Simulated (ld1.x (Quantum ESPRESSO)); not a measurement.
# A PAW potential for cadmium, from input to tests

Do these settings give a usable potential? It is generated, then checked for transferability, scattering, ghosts and hardness.

Method: ld1.x (Quantum ESPRESSO) 7.5, PBE, scalar-relativistic.

## (1) Settings

Typed settings, in words:

```json
{"element": "cadmium (Cd, Z = 48)", "type": "PAW", "frozen core": "[Ar] 3d10", "valence charge": "20", "reference configuration": "4s2 4p6 4d10 5s2 5p0", "partial waves": "4s (bound): rcut 1.15, rcutus 1.20 bohr; 5s (bound): rcut 1.15, rcutus 1.20 bohr; 4p (bound): rcut 1.50, rcutus 1.85 bohr; 5p (bound, empty): rcut 1.50, rcutus 1.85 bohr; 4d (bound): rcut 0.95, rcutus 1.25 bohr; 4d channel at -0.4 Ry: rcut 0.95, rcutus 1.25 bohr; 4f channel at -0.1 Ry: rcut 1.45, rcutus 1.65 bohr; 4f channel at 1.35 Ry: rcut 1.45, rcutus 1.65 bohr", "local potential": "all-electron potential smoothed inside 1.50 bohr (lloc = -1)", "core correction": "a·sin(br)/r model core inside 0.55 bohr", "augmentation charge": "BESSEL, radius 0.90 bohr"}
```

The outer shells as boxes (Hund's rule for the drawing; the calculation is spin-unpolarised):

```
[Ar] core
3d [↑↓][↑↓][↑↓][↑↓][↑↓]
4s [↑↓]
4p [↑↓][↑↓][↑↓]
4d [↑↓][↑↓][↑↓][↑↓][↑↓]
5s [↑↓]
5p [  ][  ][  ]
```

An earlier all-electron run gives the scale for the radii.

All-electron outer shells of the reference configuration (PBE, scalar-relativistic, ld1.x):

```csv
shell,level (eV),outermost node (bohr),outermost maximum (bohr)
3p,-601.27,0.14,0.32
3d,-393.64,–,0.27
4s,-105.92,0.43,0.79
4p,-66.97,0.43,0.84
4d,-11.73,0.42,0.98
5s,-5.66,1.07,2.35
5p,-1.18,1.20,3.33
```

## (2) Generation

Cd.in

```
 &input
   title='Cd', zed=48., rel=1, dft='PBE', iswitch=3,
   config='[Kr] 4d10 4f-2 5s2 5p0',
   nld=4, rlderiv=2.00, eminld=-10.0, emaxld=5.0, deld=0.04
 /
 &inputp
   pseudotype=3, lpaw=.true., tm=.true., lloc=-1, rcloc=1.50,
   nlcc=.true., rcore=0.55,
   which_augfun='BESSEL', rmatch_augfun=0.90,
   file_pseudopw='Cd.UPF', file_wfcaegen='ae.wfc', file_wfcncgen='nc.wfc', file_beta='beta', file_chi='chi', file_wfcusgen='us.wfc'
 /
8
4S  1  0   2.00   0.00  1.15  1.20  0.0
5S  2  0   2.00   0.00  1.15  1.20  0.0
4P  2  1   6.00   0.00  1.50  1.85  0.0
5P  3  1   0.00   0.00  1.50  1.85  0.0
4D  3  2  10.00   0.00  0.95  1.25  0.0
4D  3  2   0.00  -0.40  0.95  1.25  0.0
4F  4  3  -2.00  -0.10  1.45  1.65  0.0
4F  4  3  -2.00   1.35  1.45  1.65  0.0
 &test
   configts(1)='4s2 4p6 4d10 5s2 5p0'
 /
```

Started as:

```console
$ ld1.x < Cd.in > Cd.out
```

The output, Cd.out (without the banner and most projector matrices):

```text
     Program LD1 v.7.5
     --------------------------- All-electron run ----------------------------

     Cd
     scalar relativistic calculation

     atomic number is 48.00
     dft =PBE   lsd =0 sic =0 latt =0  beta=0.20 tr2=1.0E-14
     Exchange-correlation= PBE
                           (   1   4   3   4   0   0   0)
     mesh =1239 r(mesh) =  99.86297 a.u. xmin = -7.00 dx = 0.01250
     1 Ry =  13.60569312 eV, c = 137.03599908

     n l     nl                  e(Ry)          e(Ha)          e(eV)
     1 0     1S 1( 2.00)     -1949.6083      -974.8042    -26525.7728
     2 0     2S 1( 2.00)      -289.4416      -144.7208     -3938.0529
     2 1     2P 1( 6.00)      -259.7080      -129.8540     -3533.5072
     3 0     3S 1( 2.00)       -53.9458       -26.9729      -733.9697
     3 1     3P 1( 6.00)       -44.1926       -22.0963      -601.2706
     4 0     4S 1( 2.00)        -7.7848        -3.8924      -105.9175
     4 1     4P 1( 6.00)        -4.9220        -2.4610       -66.9671
     3 2     3D 1(10.00)       -28.9318       -14.4659      -393.6377
     4 2     4D 1(10.00)        -0.8624        -0.4312       -11.7329
     5 0     5S 1( 2.00)        -0.4159        -0.2080        -5.6592
     5 1     5P 1( 0.00)        -0.0870        -0.0435        -1.1835

     final scf error:  7.0E-15 reached in  26 iterations

     Etot =  -11189.313619 Ry,   -5594.656809 Ha, -152238.367353 eV

     Ekin =   11643.488319 Ry,    5821.744159 Ha,  158417.728944 eV
     Encl =  -27054.241347 Ry,  -13527.120673 Ha, -368091.705440 eV
     Eh   =    4530.042769 Ry,    2265.021385 Ha,   61634.371750 eV
     Exc  =    -308.603360 Ry,    -154.301680 Ha,   -4198.762607 eV

     normalization and overlap integrals

     s(1S/1S) =  1.000000  <r> =   0.0304  <r2> =    0.0012  r(max) =   0.0196
     s(2S/2S) =  1.000000  <r> =   0.1317  <r2> =    0.0204  r(max) =   0.1112
     s(2P/2P) =  1.000000  <r> =   0.1149  <r2> =    0.0161  r(max) =   0.0888
     s(3S/3S) =  1.000000  <r> =   0.3583  <r2> =    0.1468  r(max) =   0.3259
     s(3P/3P) =  1.000000  <r> =   0.3571  <r2> =    0.1480  r(max) =   0.3178
     s(4S/4S) =  1.000000  <r> =   0.8791  <r2> =    0.8757  r(max) =   0.7916
     s(4P/4P) =  1.000000  <r> =   0.9602  <r2> =    1.0567  r(max) =   0.8427
     s(3D/3D) =  1.000000  <r> =   0.3347  <r2> =    0.1333  r(max) =   0.2668
     s(4D/4D) =  1.000000  <r> =   1.2895  <r2> =    2.0329  r(max) =   0.9790
     s(5S/5S) =  1.000000  <r> =   2.8995  <r2> =    9.7602  r(max) =   2.3486
     s(5P/5P) =  1.000000  <r> =   4.5624  <r2> =   25.1869  r(max) =   3.3328

     ------------------------ End of All-electron run ------------------------

     --------------------- Generating PAW atomic setup --------------------

      Generating local potential from pseudized AE potential:
      Matching radius rcloc =   1.5000

      Local pseudo, rcloc= 1.498 Estimated cut-off energy=    11.32 Ry

      Computing core charge for nlcc:

       r > 0.55 : true rho core
       r < 0.55 : rho core = a sin(br)/r    a=  58.68  b=   4.88

      Integrated core pseudo-charge :   8.54
      Wfc-us  4S rcutus= 1.196  Estimated cut-off energy=    36.73 Ry
      Wfc-us  5S rcutus= 1.196  Estimated cut-off energy=    67.56 Ry
      Wfc-us  4P rcutus= 1.829  Estimated cut-off energy=    26.34 Ry
      Wfc-us  5P rcutus= 1.829  Estimated cut-off energy=    49.29 Ry
      Wfc-us  4D rcutus= 1.257  Estimated cut-off energy=    72.21 Ry
      Wfc-us  4D rcutus= 1.257  Estimated cut-off energy=    73.50 Ry
      Wfc-us  4F rcutus= 1.655  Estimated cut-off energy=    51.40 Ry
      Wfc-us  4F rcutus= 1.655  Estimated cut-off energy=    52.92 Ry

     Required augmentation: BESSEL   radius:    0.900000
     Suggested rho cutoff for augmentation: 187.40 Ry

     Estimated PAW energy = -606.110098 Ryd

     The PAW screened D coefficients
    11.06949     3.04802     0.00000     0.00000     0.00000     0.00000
     0.00000     0.00000
     3.04802     0.83982     0.00000     0.00000     0.00000     0.00000
     0.00000     0.00000
     0.00000     0.00000    -2.74091     0.94043     0.00000     0.00000
     0.00000     0.00000
     0.00000     0.00000     0.94043     0.31407     0.00000     0.00000
     0.00000     0.00000
     0.00000     0.00000     0.00000     0.00000    -1.28565    -0.87223
     0.00000     0.00000
     0.00000     0.00000     0.00000     0.00000    -0.87223    -0.59127
     0.00000     0.00000
     0.00000     0.00000     0.00000     0.00000     0.00000     0.00000
    -0.10755    -0.12005
     0.00000     0.00000     0.00000     0.00000     0.00000     0.00000
    -0.12005    -0.12368

     The PAW descreened D coefficients (US)
    -2.36044    -0.71693     0.00000     0.00000     0.00000     0.00000
     0.00000     0.00000
    -0.71693    -0.24425     0.00000     0.00000     0.00000     0.00000
     0.00000     0.00000
     0.00000     0.00000     8.23967    -2.50211     0.00000     0.00000
     0.00000     0.00000
     0.00000     0.00000    -2.50211    -3.21225     0.00000     0.00000
     0.00000     0.00000
     0.00000     0.00000     0.00000     0.00000    -0.67765    -0.43236
     0.00000     0.00000
     0.00000     0.00000     0.00000     0.00000    -0.43236    -0.27415
     0.00000     0.00000
     0.00000     0.00000     0.00000     0.00000     0.00000     0.00000
     0.12944     0.24667
     0.00000     0.00000     0.00000     0.00000     0.00000     0.00000
     0.24667     0.40710

     ------------------- End of pseudopotential generation -------------------

     [... the all-electron block is printed once more ...]


     Computing logarithmic derivative in   2.00886
     Computing logarithmic derivative in   2.00886
     Computing the partial wave expansion
     R is outside the sphere for l=    0 j= 0.00
     R is outside the sphere for l=    0 j= 0.00
     R is outside the sphere for l=    1 j= 0.00
     R is outside the sphere for l=    1 j= 0.00
     R is outside the sphere for l=    2 j= 0.00
     R is outside the sphere for l=    2 j= 0.00
     R is outside the sphere for l=    3 j= 0.00
     R is outside the sphere for l=    3 j= 0.00

     ---------------------- Testing the pseudopotential ----------------------

     Cd
     scalar relativistic calculation

     atomic number is 48.00   valence charge is 20.00
     dft = SLA  PW   PBX  PBC   lsd =0 sic =0 latt =0  beta=0.20 tr2=1.0E-14
     mesh =1239 r(mesh) =  99.86297 xmin = -7.00 dx = 0.01250

     n l     nl             e AE (Ry)        e PS (Ry)    De AE-PS (Ry)
     1 0     4S   1( 2.00)       -7.78479       -7.78475       -0.00004
     2 1     4P   1( 6.00)       -4.92199       -4.92194       -0.00005
     3 2     4D   1(10.00)       -0.86235       -0.86232       -0.00003
     2 0     5S   1( 2.00)       -0.41595       -0.41594       -0.00001
     3 1     5P   1( 0.00)       -0.08698       -0.08698       -0.00001

     eps = 5.6E-15  iter =  8

     Etot =  -11189.313619 Ry,   -5594.656809 Ha, -152238.367353 eV
     Etotps =  -606.110115 Ry,    -303.055057 Ha,   -8246.548220 eV

     Ekin =     444.539240 Ry,     222.269620 Ha,    6048.264474 eV
     Encl =   -1033.291188 Ry,    -516.645594 Ha,  -14058.642804 eV
     Ehrt =     291.245327 Ry,     145.622664 Ha,    3962.594548 eV
     Ecxc =    -308.603494 Ry,    -154.301747 Ha,   -4198.764438 eV
     (Ecc =     -28.501757 Ry,     -14.250878 Ha,    -387.786155 eV)

     ---------------------- End of pseudopotential test ----------------------
```

It took 2.2 s on 1 thread of Neoverse-V2, shared host. (Generation and the later configuration tests together.)

Partial waves on a coarse radial grid (AE all-electron, PS pseudo):

```
r (bohr)    4d AE   4d PS    5s AE    5s PS
   0.093  -0.2147  0.0043  -0.1223  -0.1275
   0.185  -0.4665  0.0320   0.0884  -0.2417
   0.278  -0.4110  0.1006   0.1843  -0.3345
   0.370  -0.1543  0.2131   0.0776  -0.3966
   0.463   0.1607  0.3634  -0.0905  -0.4256
   0.555   0.4421  0.5293  -0.2212  -0.4209
   0.648   0.6624  0.6900  -0.2849  -0.3853
   0.740   0.8113  0.8201  -0.2830  -0.3249
   0.833   0.8998  0.9082  -0.2318  -0.2446
   0.925   0.9387  0.9488  -0.1503  -0.1523
   1.018   0.9422  0.9499  -0.0523  -0.0519
   1.110   0.9212  0.9242   0.0492   0.0494
   1.203   0.8841  0.8843   0.1489   0.1489
   1.295   0.8380  0.8380   0.2404   0.2404
   1.388   0.7864  0.7864   0.3232   0.3232
   1.480   0.7335  0.7335   0.3947   0.3947
   1.573   0.6802  0.6802   0.4564   0.4564
   1.665   0.6290  0.6290   0.5072   0.5072
   1.758   0.5796  0.5796   0.5491   0.5491
   1.850   0.5334  0.5334   0.5821   0.5821
   1.943   0.4897  0.4897   0.6076   0.6076
   2.035   0.4496  0.4496   0.6261   0.6261
   2.128   0.4119  0.4119   0.6389   0.6389
   2.220   0.3776  0.3776   0.6462   0.6462
   2.313   0.3456  0.3456   0.6492   0.6492
   2.405   0.3166  0.3166   0.6482   0.6482
```

[end of part 1 of 2]
